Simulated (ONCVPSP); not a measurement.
**Bromine: generating and testing an ONCV potential**

Aim: build the potential from the settings below, then test how well it stands in for the atom: other configurations, scattering, ghost states and the plane-wave cutoff that it needs.

The numbers are computed with ONCVPSP 4.0.1 (PBE, scalar-relativistic, spin-unpolarised reference atom).

15 further runs of the same task are left out: 10 that didn't finish, 5 set aside as unsound or not needed.

## 1. Starting point

The settings as typed:

```
element                 : bromine (Br, Z = 35)
type                    : optimised norm-conserving Vanderbilt (ONCV)
frozen core             : [Ne] 3s2
valence charge          : 23
reference configuration : 3p6 3d10 4s2 4p3 (charge +2)
partial waves           : 4s: rc 1.55 bohr, ncon 4, nbas 7, qcut 4.9 1/bohr, 2 projectors, debl 2.7 Ha; 3p+4p: rc 1.10 bohr, ncon 3, nbas 7, qcut 10.3 1/bohr, 3 projectors, debl 0.8 Ha; 3d: rc 0.65 bohr, ncon 4, nbas 9, qcut 20.5 1/bohr, 2 projectors, debl 2.7 Ha
local potential         : polynomial inside 0.55 bohr (lpopt 5, dvloc0 1 Ha)
core correction         : Teter function fitted to the true core (icmod 2), fcfact 0.45
```

The outer shells as boxes (Hund's rule for the drawing; the calculation is spin-unpolarised):

```
[Ne] core
3s [↑↓]
3p [↑↓][↑↓][↑↓]
3d [↑↓][↑↓][↑↓][↑↓][↑↓]
4s [↑↓]
4p [↑ ][↑ ][↑ ]
```

The nodes and maxima of the atom's own shells, from an earlier all-electron run, set the scale for the radii.

All-electron outer shells of the reference configuration (PBE, scalar-relativistic, ld1.x):

| shell | level (eV) | outermost node (bohr) | outermost maximum (bohr) |
| --- | --- | --- | --- |
| 2p | -1552.90 | – | 0.13 |
| 3s | -262.20 | 0.23 | 0.48 |
| 3p | -197.61 | 0.21 | 0.48 |
| 3d | -90.79 | – | 0.43 |
| 4s | -41.84 | 0.67 | 1.39 |
| 4p | -28.23 | 0.70 | 1.58 |

## 2. The generation run

Contents of Br.dat:

```
# ATOM AND REFERENCE CONFIGURATION
# atsym  z   nc   nv     iexc    psfile
  Br 35.00    4    4        4      upf
#
#   n    l    f
    1    0    2.00
    2    0    2.00
    2    1    6.00
    3    0    2.00
    3    1    6.00
    3    2   10.00
    4    0    2.00
    4    1    3.00
#
# PSEUDOPOTENTIAL AND OPTIMIZATION
# lmax
    2
#
#   l,   rc,      ep,       ncon, nbas, qcut
    0    1.55    0.00    4    7    4.90
    1    1.10    0.00    3    7   10.30
    2    0.65    0.00    4    9   20.50
#
# LOCAL POTENTIAL
# lloc, lpopt,  rc(5),   dvloc0
    4    5    0.55    1.00
#
# VANDERBILT-KLEINMAN-BYLANDER PROJECTORs
# l, nproj, debl
    0    2    2.70
    1    3    0.80
    2    2    2.70
#
# MODEL CORE CHARGE
# icmod, fcfact, rcfact
    2    0.45    1.10
#
# LOG DERIVATIVE ANALYSIS
# epsh1, epsh2, depsh
   -9.00    5.00    0.04
#
# OUTPUT GRID
# rlmax, drl
    6.00    0.01
#
# TEST CONFIGURATIONS
# ncnf
    4
# nvcnf
#   n    l    f
    4
    3    1    6.00
    3    2   10.00
    4    0    2.00
    4    1    5.00
#
    4
    3    1    6.00
    3    2   10.00
    4    0    2.00
    4    1    4.00
#
    4
    3    1    6.00
    3    2   10.00
    4    0    2.00
    4    1    2.00
#
    4
    3    1    6.00
    3    2    9.00
    4    0    2.00
    4    1    5.00
#
```

Run with:

```sh
$ oncvpsp.x < Br.dat > Br.out
```

The output, Br.out (without the consistency checks and plot data):

```text
ONCVPSP  (Optimized Norm-Conservinng Vanderbilt PSeudopotential)
scalar-relativistic version 4.0.1

#   n    l    f        energy (Ha)
    1    0    2.00    -4.9033542E+02
    2    0    2.00    -6.4583735E+01
    2    1    6.00    -5.7068189E+01
    3    0    2.00    -9.6355265E+00
    3    1    6.00    -7.2618773E+00
    3    2   10.00    -3.3363651E+00
    4    0    2.00    -1.5375351E+00
    4    1    3.00    -1.0372776E+00

Reference configufation results
  iterations    19
  all-electron total energy (Ha)   -2.60511493D+03

Begin loop to  construct optimized pseudo wave functions
and semi-local pseudopoentials for all angular momenta

   Wellstate for l =  0  n =  6
     eigenvalue =   1.1625
     asymptotic potential =   1.6625
     half-point radius =  3.3031

Calculating optimized projector #   1

 for l=   0

    Fraction of norm inside rc  0.517459
    Optimizing pswf for qcut=   4.90 a_B^-1,  ecut=  11.98 Ha
    Residual kinetic energy error=  1.81D-03 Ha

    Energy error per electron        Cutoff
         Ha          eV             Ha
         0.01000     0.27211        9.28
         0.00100     0.02721       14.56
         0.00010     0.00272       43.41
         0.00001     0.00027       52.29

Calculating optimized projector #   2

 for l=   0

    Fraction of norm inside rc  0.060265
    Optimizing pswf for qcut=   4.90 a_B^-1,  ecut=  11.98 Ha
    Residual kinetic energy error=  1.85D-03 Ha

    Energy error per electron        Cutoff
         Ha          eV             Ha
         0.01000     0.27211        9.39
         0.00100     0.02721       13.16
         0.00010     0.00272       27.57
         0.00001     0.00027       53.03

WARNING wellstate: negative energy specified for n= 5 l=  1
WARNING scattering state with energy  0.25000000
WARNING will be used for the first projector

   Wellstate for l =  1  n =  5
     eigenvalue =   0.2500
     asymptotic potential =   0.7500
     half-point radius =  2.6449

Calculating optimized projector #   1

 for l=   1

    Fraction of norm inside rc  0.976614
    Optimizing pswf for qcut=  10.31 a_B^-1,  ecut=  53.17 Ha
    Residual kinetic energy error=  2.73D-04 Ha

    Energy error per electron        Cutoff
         Ha          eV             Ha
         0.01000     0.27211       41.78
         0.00100     0.02721       48.84
         0.00010     0.00272       96.38

Calculating optimized projector #   2

 for l=   1

    Fraction of norm inside rc  0.099862
    Optimizing pswf for qcut=  10.31 a_B^-1,  ecut=  53.17 Ha
    Residual kinetic energy error=  2.74D-04 Ha

    Energy error per electron        Cutoff
         Ha          eV             Ha
         0.01000     0.27211       39.23
         0.00100     0.02721       48.38
         0.00010     0.00272       70.64
         0.00001     0.00027      170.93

Calculating optimized projector #   3

 for l=   1

    Fraction of norm inside rc  0.039588
    Optimizing pswf for qcut=  10.31 a_B^-1,  ecut=  53.17 Ha
    Residual kinetic energy error=  1.43D-04 Ha

    Energy error per electron        Cutoff
         Ha          eV             Ha
         0.01000     0.27211       35.59
         0.00100     0.02721       45.99
         0.00010     0.00272       54.61
         0.00001     0.00027      116.87

WARNING wellstate: negative energy specified for n= 4 l=  2
WARNING scattering state with energy  0.25000000
WARNING will be used for the first projector

   Wellstate for l =  2  n =  5
     eigenvalue =   0.2500
     asymptotic potential =   0.7500
     half-point radius =  4.5736

Calculating optimized projector #   1

 for l=   2

    Fraction of norm inside rc  0.659245
    Optimizing pswf for qcut=  20.48 a_B^-1,  ecut= 209.82 Ha
    Residual kinetic energy error=  2.98D-04 Ha

    Energy error per electron        Cutoff
         Ha          eV             Ha
         0.01000     0.27211      169.15
         0.00100     0.02721      194.43
         0.00010     0.00272      380.80
         0.00001     0.00027      751.09

Calculating optimized projector #   2

 for l=   2

    Fraction of norm inside rc  0.016149
    Optimizing pswf for qcut=  20.48 a_B^-1,  ecut= 209.82 Ha
    Residual kinetic energy error=  2.10D-05 Ha

    Energy error per electron        Cutoff
         Ha          eV             Ha
         0.01000     0.27211      124.05
         0.00100     0.02721      163.91
         0.00010     0.00272      192.07
         0.00001     0.00027      225.47

Construct Vanderbilt / Kleinmman-Bylander projectors

B matrix Hermiticity error, ll=   0
   1   2   -1.9362E-04

  Orthonormal projector coefficients  1.8380E+01  1.4379E+00

B matrix Hermiticity error, ll=   1
   1   2    1.3355E-03
   1   3   -9.6769E-04
   2   3    6.5534E-05

  Orthonormal projector coefficients  1.6758E+01 -1.0621E+01 -2.9396E+00

B matrix Hermiticity error, ll=   2
   1   2   -4.5017E-04

  Orthonormal projector coefficients -2.6276E+01 -7.6786E+00

Model core correction analysis
  based on d2Exc/dn_idn_j

d2excae - all-electron derivatives

   -4.736358D-02   -4.015423D-02   -4.769875D-03   -3.162424D-03
   -4.015440D-02   -4.112499D-02   -6.573746D-03   -4.275279D-03
   -4.769658D-03   -6.573427D-03   -3.660137D-02   -3.264391D-02
   -3.162347D-03   -4.275120D-03   -3.264324D-02   -3.295656D-02

d2excps - pseudofunction derivatives with no core correction

   -5.066002D-02   -4.694213D-02   -4.245373D-03   -3.189974D-03
   -4.694225D-02   -4.902736D-02   -5.963313D-03   -4.982921D-03
   -4.245139D-03   -5.962982D-03   -3.685977D-02   -3.250234D-02
   -3.189888D-03   -4.982794D-03   -3.250179D-02   -3.301289D-02

rms 2nd derivative error    3.239146E-03

amplitude prefactor, scale prefactor
    4.9723    1.3891

d2excps - pseudofunction derivatives with core correction

   -4.980404D-02   -4.509253D-02   -4.250164D-03   -3.039318D-03
   -4.509273D-02   -4.575224D-02   -5.961756D-03   -4.722452D-03
   -4.249931D-03   -5.961426D-03   -3.685987D-02   -3.250219D-02
   -3.039233D-03   -4.722314D-03   -3.250164D-02   -3.299145D-02

rms 2nd derivative error    2.207501E-03

Pseudoatom total energy -330.704993

Diagnostic tests using Vanderbilt-Kleinman-Bylander pseudopotentials
  1 or more projectors used as specified by nproj input data

   l    rcore       rmatch      e in        delta e   norm test  slope test

   0   1.5573513   1.6046358  -1.5375351  -0.0000081   1.0000674   1.0000930
   0   1.5573513   1.6046358   1.1624649   0.0000027   1.0003093   1.0003093

   1   1.1007880   1.1342103  -7.2618773  -0.0000858   1.0002749   1.0002441
   1   1.1007880   1.1342103  -1.0372776   0.0000107   1.0000556   1.0000949
   1   1.1007880   1.1342103   0.2500000  -0.0001252   1.0003858   1.0003858

   2   0.6502515   0.6699946  -3.3363651  -0.0000935   1.0003367   1.0003702
   2   0.6502515   0.6699946   0.2500000  -0.0001406   1.0007316   1.0007316

 Testing for bound ghosts
   n   l    E NL Schr. Eq   E Basis Diag.   E Cutoff

       0                      -18.066877     77.21  WARNING - GHOST(-)
   1   0       -1.537543       -1.536792     77.21

   2   1       -7.261963       -7.261876    251.81
   3   1       -1.037267       -0.958163    251.81

   3   2       -3.336459       -3.322135   1047.70

 Testing for highly-localized positive-energy ghosts
       l    <radius>/rc     E Basis Diag.   E Cutoff

Test configuration 0

   n   l     f        eae           eps        diff
   1   0  2.0000 -490.33541981
   2   0  2.0000  -64.58373501
   2   1  6.0000  -57.06818863
   3   0  2.0000   -9.63552652
   3   1  6.0000   -7.26187731   -7.26196311   -8.58D-05
   3   2 10.0000   -3.33636511   -3.33645857   -9.35D-05
   4   0  2.0000   -1.53753508   -1.53754321   -8.13D-06
   4   1  3.0000   -1.03727758   -1.03726685    1.07D-05

    Total energies and differences
      AE_ref= -2.60511493D+03  AE_tst= -2.60511493D+03  dif=  0.00D+00
      PS_ref= -3.30704993D+02  PS_tst= -3.30704993D+02  dif= -5.68D-13
      PSP excitation error=  5.68D-13

Test configuration 1

   n   l     f        eae           eps        diff
   1   0  2.0000 -489.43222259
   2   0  2.0000  -63.69027665
   2   1  6.0000  -56.17347329
   3   0  2.0000   -8.74909825
   3   1  6.0000   -6.37571341   -6.37421545    1.50D-03
   3   2 10.0000   -2.45184156   -2.44948590    2.36D-03
   4   0  2.0000   -0.73992800   -0.74023768   -3.10D-04
   4   1  5.0000   -0.28883916   -0.28879454    4.46D-05

    Total energies and differences
      AE_ref= -2.60511493D+03  AE_tst= -2.60641272D+03  dif= -1.30D+00
      PS_ref= -3.30704993D+02  PS_tst= -3.32002934D+02  dif= -1.30D+00
      PSP excitation error=  1.50D-04

Test configuration 2

   n   l     f        eae           eps        diff
   1   0  2.0000 -489.85009186
   2   0  2.0000  -64.10483209
   2   1  6.0000  -56.58846601
   3   0  2.0000   -9.16127904
   3   1  6.0000   -6.78781641   -6.78704422    7.72D-04
   3   2 10.0000   -2.86339271   -2.86209101    1.30D-03
   4   0  2.0000   -1.11700682   -1.11720640   -2.00D-04
   4   1  4.0000   -0.64203818   -0.64199759    4.06D-05

    Total energies and differences
      AE_ref= -2.60511493D+03  AE_tst= -2.60595137D+03  dif= -8.36D-01
      PS_ref= -3.30704993D+02  PS_tst= -3.31541544D+02  dif= -8.37D-01
      PSP excitation error=  1.14D-04

Test configuration 3

   n   l     f        eae           eps        diff
   1   0  2.0000 -490.87923066
   2   0  2.0000  -65.11756358
   2   1  6.0000  -57.60327114
   3   0  2.0000  -10.16203841
   3   1  6.0000   -7.78806765   -7.78907468   -1.01D-03
   3   2 10.0000   -3.86086265   -3.86264636   -1.78D-03
   4   0  2.0000   -1.99197313   -1.99166088    3.12D-04
   4   1  2.0000   -1.46583636   -1.46586606   -2.97D-05

    Total energies and differences
      AE_ref= -2.60511493D+03  AE_tst= -2.60386608D+03  dif=  1.25D+00
      PS_ref= -3.30704993D+02  PS_tst= -3.29455926D+02  dif=  1.25D+00
      PSP excitation error= -2.19D-04

Test configuration 4

   n   l     f        eae           eps        diff
   1   0  2.0000 -490.42706587
   2   0  2.0000  -64.74355653
   2   1  6.0000  -57.22287383
   3   0  2.0000   -9.64791800
   3   1  6.0000   -7.26610527   -7.26037685    5.73D-03
   3   2  9.0000   -3.33567690   -3.34030511   -4.63D-03
   4   0  2.0000   -1.21725267   -1.20652238    1.07D-02
   4   1  5.0000   -0.70971378   -0.71089892   -1.19D-03

    Total energies and differences
      AE_ref= -2.60511493D+03  AE_tst= -2.60352999D+03  dif=  1.58D+00
      PS_ref= -3.30704993D+02  PS_tst= -3.29118302D+02  dif=  1.59D+00
      PSP excitation error= -1.75D-03
```

It took 5.8 s on 1 thread of Intel Xeon Platinum 8375C at 2.90GHz, shared host.

The projector energies used in the p channel were -7.262, -1.037, 0.250 Ha; the program set a typed value aside. The projector energies used in the d channel were -3.336, 0.250 Ha; the program set a typed value aside.

All-electron and pseudo partial waves u(r) = r·R(r), from the program's wave files:

| r (bohr) | 4s AE | 4s PS |
| --- | --- | --- |
| 0.078 | 0.1467 | 0.0077 |
| 0.155 | 0.2493 | 0.0197 |
| 0.232 | -0.0348 | 0.0394 |
| 0.310 | -0.3171 | 0.0696 |
| 0.388 | -0.4453 | 0.1110 |
| 0.465 | -0.4231 | 0.1626 |
| 0.542 | -0.3005 | 0.2242 |
| 0.620 | -0.1229 | 0.2953 |
| 0.698 | 0.0719 | 0.3739 |
| 0.775 | 0.2581 | 0.4569 |
| 0.852 | 0.4252 | 0.5425 |
| 0.930 | 0.5685 | 0.6282 |
| 1.008 | 0.6840 | 0.7086 |
| 1.085 | 0.7712 | 0.7781 |
| 1.162 | 0.8341 | 0.8340 |
| 1.240 | 0.8756 | 0.8741 |
| 1.318 | 0.8980 | 0.8971 |
| 1.395 | 0.9042 | 0.9038 |
| 1.472 | 0.8972 | 0.8971 |
| 1.550 | 0.8794 | 0.8793 |
| 1.628 | 0.8529 | 0.8529 |
| 1.705 | 0.8205 | 0.8205 |
| 1.782 | 0.7835 | 0.7834 |
| 1.860 | 0.7428 | 0.7427 |
| 1.938 | 0.7001 | 0.7000 |
| 2.015 | 0.6571 | 0.6570 |

Densities times 4π (e/bohr³); a dash where the program caps the true core:

| r (bohr) | pseudo valence | true core | model core |
| --- | --- | --- | --- |
| 0.078 | 11 | – | 840.8 |
| 0.232 | 154.1 | 432.8 | 277.5 |
| 0.388 | 186.2 | 37.83 | 21.05 |
| 0.542 | 95.58 | 15.1 | 0.03383 |
| 0.698 | 40.1 | 5.125 | 0.004952 |
| 0.852 | 15.46 | 1.484 | 0.0007503 |
| 1.008 | 6.736 | 0.3895 | 9.263e-05 |
| 1.162 | 3.867 | 0.09982 | 0 |
| 1.318 | 2.636 | 0.02472 | 0 |
| 1.472 | 1.928 | 0.006155 | 0 |
| 1.628 | 1.415 | 0.001497 | 0 |
| 1.782 | 1.029 | 0.0003692 | 0 |
| 1.938 | 0.7321 | 8.934e-05 | 0 |

## 3. The configuration tests of the same run

The tests as a table, with energies relative to 3p6 3d10 4s2 4p3.

| valence configuration | charge | ΔE all-electron (eV) | error AE − PS (meV) |
| --- | --- | --- | --- |
| 3p6 3d10 4s2 4p5 | 0 | -35.315 | +4.1 |
| 3p6 3d10 4s2 4p4 | +1 | -22.761 | +3.1 |
| 3p6 3d10 4s2 4p2 | +3 | 33.983 | -6.0 |
| 3p6 3d9 4s2 4p5 | +1 | 43.128 | -48 |

## 4. Logarithmic derivatives

Taken from the files of the generation run. The phase is arctan(r·R′/R) of the radial function R, unwrapped, with energies in Ha. A pole is an energy at which the radial function vanishes at the test radius. The pseudo phase is shifted by a multiple of π to meet the all-electron one at the reference energy. Levels narrower than the energy grid can be missing from the poles. The last column is the largest difference on the grid between −0.5 and +0.5 Ha.

| channel | radius (bohr) | reference (Ha) | poles AE | poles PS | window around the reference with phases within 0.05 rad (Ha) | largest difference near zero (rad) |
| --- | --- | --- | --- | --- | --- | --- |
| s | 1.58 | -1.54 | 1.03 | 1.03 | below 4.6 | 0.000 |
| p | 1.11 | -1.04 | -6.82 | -6.82 | the whole range | 0.000 |
| d | 0.66 | -3.34 | 2.54 | 2.54 | the whole range | 0.000 |

Phases (rad) along the scan:

| E (Ha) | p AE | p PS | s AE | s PS |
| --- | --- | --- | --- | --- |
| -8.96 | 1.027 | 1.027 | 1.367 | 1.359 |
| -8.24 | 0.621 | 0.621 | 1.348 | 1.343 |
| -7.52 | -1.047 | -1.048 | 1.327 | 1.324 |
| -6.80 | -1.577 | -1.577 | 1.301 | 1.299 |
| -6.08 | -1.725 | -1.725 | 1.268 | 1.266 |
| -5.36 | -1.809 | -1.809 | 1.220 | 1.218 |
| -4.64 | -1.877 | -1.877 | 1.147 | 1.146 |
| -3.92 | -1.946 | -1.946 | 1.020 | 1.018 |
| -3.20 | -2.028 | -2.028 | 0.746 | 0.744 |
| -2.48 | -2.133 | -2.133 | 0.048 | 0.047 |
| -1.76 | -2.284 | -2.284 | -0.844 | -0.844 |
| -1.04 | -2.516 | -2.516 | -1.238 | -1.238 |
| -0.32 | -2.873 | -2.873 | -1.410 | -1.410 |
| 0.40 | -3.338 | -3.338 | -1.509 | -1.509 |
| 1.12 | -3.760 | -3.761 | -1.578 | -1.578 |
| 1.84 | -4.049 | -4.049 | -1.637 | -1.638 |
| 2.56 | -4.231 | -4.231 | -1.698 | -1.698 |
| 3.28 | -4.351 | -4.351 | -1.772 | -1.775 |
| 4.00 | -4.435 | -4.435 | -1.885 | -1.899 |
| 4.72 | -4.497 | -4.497 | -2.113 | -2.186 |

## 5. Plane-wave cutoff and ghosts

Read off the output, the cutoffs (Ha) at which the residual kinetic energy of the hardest occupied pseudo-wave falls to 1 and 0.1 mHa per electron: 194 Ha and 381 Ha.

The program's own ghost test: GHOST(-) flagged for s at -491.6 eV; no localised positive-energy state flagged.

Cutoff (Ha) at which the first wave of each channel reaches a given error (Ha per electron):

| error | s | p | d |
| --- | --- | --- | --- |
| 1.0e-02 | 9.3 | 41.8 | 169.1 |
| 3.2e-03 | 11.2 | 45.5 | 182.8 |
| 1.0e-03 | 14.6 | 48.8 | 194.4 |
| 3.2e-04 | 34.4 | 53.3 | 209.0 |
| 1.0e-04 | 43.4 | 96.4 | 380.8 |
| 3.2e-05 | 48.4 | 150.5 | 687.9 |

## 6. What came out

| quantity | value |
| --- | --- |
| cutoffs for 1 and 0.1 mHa per electron, occupied waves | 194 Ha and 381 Ha |
| bound ghosts | s at -491.62 eV |
| GHOST(+) flags | none at low energy |
| largest test error (AE − PS) | -48 meV, for 3p6 3d9 4s2 4p5 |
| largest phase difference near zero energy, channels read | 0.000 rad |
| rms error of d²Exc/dn², without and with the model core | 3.24 and 2.21 mHa |
| projector energies reset by the program | p: -7.262, -1.037, 0.250 Ha; d: -3.336, 0.250 Ha |

What this shows: It has a bound ghost (s), a state that the atom doesn't have, and that rules the file out. The worst unpolarised test, 3p6 3d9 4s2 4p5, is off by 48 meV on 43.1 eV; by total energies transferability rates as fair. It counts as very hard, with 194 Ha needed at the looser tolerance. At the looser tolerance the 3d wave is the slowest; 3p needs 49 Ha. Near zero energy the phases of the channels with partial waves agree within 0.001 rad. All of this concerns the isolated atom, not yet a solid.
